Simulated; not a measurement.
# Mn: one candidate of a structure search, part 2 of 2

The task: take a trial cell of Mn to zero force and stress.

DFT PBE, scalar-relativistic, plane waves, PAW.

## 4. Relaxation on the finer mesh

The end of the coarse run is the new start.

The input, input.yaml:

```yaml
crystal:
  lattice:
    - [2.5854113587, 0.0, 0.0]
    - [0.0, 2.5854113587, 0.0]
    - [0.0, 0.0, 23.8]
  atoms:
    - { symbol: Mn, position: [0.0, 0.0, 0.2941176471], spin: 4.13 }
  periodic: [true, true, false]
basis:
  ecutwfc: 420
kpoints:
  mp_grid: { grid: [22, 22, 1] }
hamiltonian:
  xc: pbe
scf:
  occupations: { method: gaussian, width: 0.1 }
output:
  forces: true
  stress: true
  eigenvalues: true
  populations: true
  write_density: true
  write_potential: true
  elf: true
  volumetric_format: npy
magnetization:
  spin_polarized: true
relax:
  adjacent_minimum: "off"
  f_tol: 0.01
  max_steps: 80
  cell: { stress_2d_tol: 0.02 }
```

The run is started by

```sh
> dft run input.yaml --threads 1 --pin off --max-ram 2048MiB --backend cpu --events-out ev --progress --plain --runs-dir out
```

The log of the run, shortened:

```text
Warning: RAYON_NUM_THREADS=1 ignored (pool sized by the plan → 1); use --threads N
[...]
Pseudopotentials: kind: paw
Pseudopotential: Mn, paw, valence charge 15, recommended cutoff 420 eV (normal), Mn.paw
Functional definition: PBE
[...]
Crystal: 1 atoms, lattice volume = 159.088 Å³
Basis set: ecut = 420 eV, 3147 PW (Γ), exchange–correlation on 36×36×320 points (8 copies of the dense FFT grid, shifted against one another)
Bands: 14, of which v1, the nominal top of the filled ones, is band 8 counted from 1 (7 counted from 0)
Symmetry: 16 space group operations
Space group: P4/mmm (ITA 123), of the structure as read, at distance tolerance 5.4e-5 Å
Magnetic group: BNS 123.339 (UNI 999), of the structure as read, at distance tolerance 5.4e-5 Å
k-points: 78 of 484
[...]
Starting moments: Σ|m| = 4.13 μB on 1 of 1 site
[...]
SCF iter   1: F=—  HF=-3896.302136 eV  |F-HF|=—  |Δ(HF+E_count)|=         —  Δρ=1.44e-2 (↑1.44e-2 ↓1.13e-2)  dr2=1.00e0  dr2_m=1.10e-1  M=4.347 μB ∫|m|=4.348 μB  β_m=0.30  ethr=3.10e-3  ⟨swp⟩=9.7  Hψ=17045  notcnv=0
[...]
WARN: The output density's exchange-correlation potential varies sharply where the density is thin. Do not read a vacuum level from v_tot or v_xc, or from such a field of the output density. On a cell that repeats whose density bears no net charge and no dipole along the vacuum's axis use [...]
--- Forces (eV/Å), atoms counted from 1 ---
  atom   1  Mn    -0.00000000    -0.00000000     0.00000000
[...]
--- 2D stress c σ (N/m, compression-positive) ---
        0.007070       0.000000       0.000000
        0.000000       0.007070       0.000000
        0.000000       0.000000       0.000000
  P = ½ c Tr σ = 0.0071 N/m
--- Band table (eV; the first three rows and the last of 156) ---
  k-point 0 ↑: bands = ["-84.7363", "-53.8576", "-53.1867", "-53.1867", "-9.2902", "-7.2353", "-6.6858", "-5.3602", "-5.3602", "-4.4786", "-4.2639", "-0.5636 (-0.5693°)", "-0.0893", "0.6998"]
[...]
  ° read free of the cell's end (the report's vacuum.weakly_bound_levels)
--- Relaxed structure (4 steps of the walk, 3 accepted, 1 SCFs on fresh bases) ---
  F+E_penalty+E_count = -3896.72273586 eV   max|allowed force component| = 0.000e0 eV/Å   (the final SCF, on the basis selected at the relaxed cell)
  cell:  # Å, volume = 162.6647 Å³
    - [2.614316325697557, -1.8378978925701322e-34, 0.0]
    - [-1.8378978925701322e-34, 2.614316325697557, 0.0]
    - [0.0, 0.0, 23.8]
  atoms:
    - { symbol: Mn, position: [0.0, 0.0, 0.29411764710000005] }
--- Löwdin populations: 1 site ---
  site symbol       q [e]    m [muB]
     0     Mn     14.7916     4.2731
  spilling = 0.013892 (of n_electrons = 15.000000)
```

It took 2.7 min on 1 thread of Intel Xeon Platinum 8259CL at 2.50GHz (Skylake/Cascade Lake), shared host; peak memory 0.73 GiB.

Step by step:

```csv
step,energy from step 1 (eV/cell),largest force component (eV/Å),area (Å²)
1,0.0000,0.0000,6.684
2,-0.0010,0.0000,6.727
3,-0.0005,0.0000,6.954
4,-0.0022,0.0000,6.835
5,-0.0024,0.0000,6.835
```

Step 1 is the start. The plane-wave basis is chosen anew at step 5, where the geometry repeats and the energy can jump. Not accepted: step 3.

```csv
,before,after
a (Å),2.585,2.614
b (Å),2.585,2.614
γ (°),90.0,90.0
area (Å²/atom),6.68,6.83
thickness between outermost nuclei (Å),0.00,0.00
shortest distance (Å),2.585,2.614
layer group,p4/mmm (No. 61),p4/mmm (No. 61)
```

Site by site:

```csv
atom,moment in the atom's sphere (μB),Löwdin electrons
Mn1,3.87,14.79
```

The Löwdin counts miss 0.21 of the 15 electrons, which the atomic orbitals do not span, so they are no charges.

Density in a lattice plane of the grid's cell (edges 2.61 and 23.80 Å, at 0.000 of the third edge), which holds Mn.

Ten even steps from '0' (0.00 e/Å³) to '9' (24.47 e/Å³):
```
000000
000000
000000
000000
000000
000000
000000
000000
000000
000000
000000
000000
000000
930003
000000
000000
000000
000000
000000
000000
```
Columns run along the first of these edges and rows up along the second, over one cell in 6 and 20 even steps from the bottom left corner. Atoms in the plane (fractional): Mn at (0.00, 0.29).

ELF in the same plane.

Ten even steps from ' ' (0.00) to '@' (0.88):
```
            
            
            
            
            
            
            
            
            
            
            
            
..::::--::::
@@##::--::##
::..::--::..
            
            
            
            
            
```
Columns run along the first of these edges and rows up along the second, over one cell in 6 and 20 even steps from the bottom left corner. Atoms in the plane (fractional): Mn at (0.00, 0.29).

Both are smooth fields of the valence electrons: close to the nuclei they are not physical.

Spin density (up less down) in a lattice plane of the grid's cell (edges 2.61 and 23.80 Å, at 0.000 of the third edge), which holds Mn.

Ten even steps from '0' (0.00 e/Å³) to '9' (6.86 e/Å³):
```
000000
000000
000000
000000
000000
000000
000000
000000
000000
000000
000000
000000
000000
930003
000000
000000
000000
000000
000000
000000
```
Columns run along the first of these edges and rows up along the second, over one cell in 6 and 20 even steps from the bottom left corner. Atoms in the plane (fractional): Mn at (0.00, 0.29).

Outside the cores ELF peaks at 0.56 between the atoms, 1.8 Å from Mn.

## 5. A further run, with the input changed

The input, input.yaml:

```yaml
crystal:
  lattice:
    - [2.6143163257, 0.0, 0.0]
    - [0.0, 2.6143163257, 0.0]
    - [0.0, 0.0, 23.8]
  atoms:
    - { symbol: Mn, position: [0.0, 0.0, 0.2941176471], spin: 4.13 }
  periodic: [true, true, false]
basis:
  ecutwfc: 420
kpoints:
  mp_grid: { grid: [22, 22, 1] }
hamiltonian:
  xc: pbe
scf:
  max_iter: 60
output:
  forces: true
  eigenvalues: true
  stress: true
magnetization:
  spin_polarized: true
```

The run is started by

```sh
> dft run input.yaml --threads 1 --pin off --max-ram 2048MiB --backend cpu --events-out ev --progress --plain --runs-dir out
```

The log of the run:

```text
Error: YAML parse error: `scf.occupations.method` is required: fixed only where the cell keeps a band gap throughout the run, explicit beside scf.occupations.values (under evaluate: without them), else a smearing such as fermi_dirac (scf.occupations.width is optional; its entry in the input reference gives the default)
```

Wall time 0.03 s (1 thread of Intel Xeon Platinum 8259CL at 2.50GHz (Skylake/Cascade Lake), shared host); peak memory 0.037 GiB.

## 6. What went wrong

The run ended at the input check. It says: «`scf.occupations.method` is required: fixed only where the cell keeps a band gap throughout the run, explicit beside scf.occupations.values (under evaluate: without them) ...»

The input leaves out something that has no default.

The cure: set scf.occupations.method to gaussian and scf.occupations.width to 0.1.

## 7. What came out

This closing draws on all 2 parts. Changes of volume or cell count from the first structure of part 1.

| quantity | value |
| --- | --- |
| symmetry at the end (tolerance 0.05 Å) | layer group p4/mmm (No. 61) |
| relaxed cell | a = 2.614 Å, b = 2.614 Å, γ = 90.0° |
| area | 6.83 Å²/atom |
| thickness between outermost nuclei | 0.00 Å |
| energy over the standard state | +2.14 eV/atom |
| gap on the mesh | none (metal) |
| total moment | 4.34 μB/cell |

The layer group p4/mmm (No. 61) is kept, and the area per atom grows by 9.6 % from the first guess. It lies above the element's standard state, so it is metastable at best. No finished test with a distortion of lower symmetry is shown, so the end may be a saddle point. Other magnetic orders were not searched.
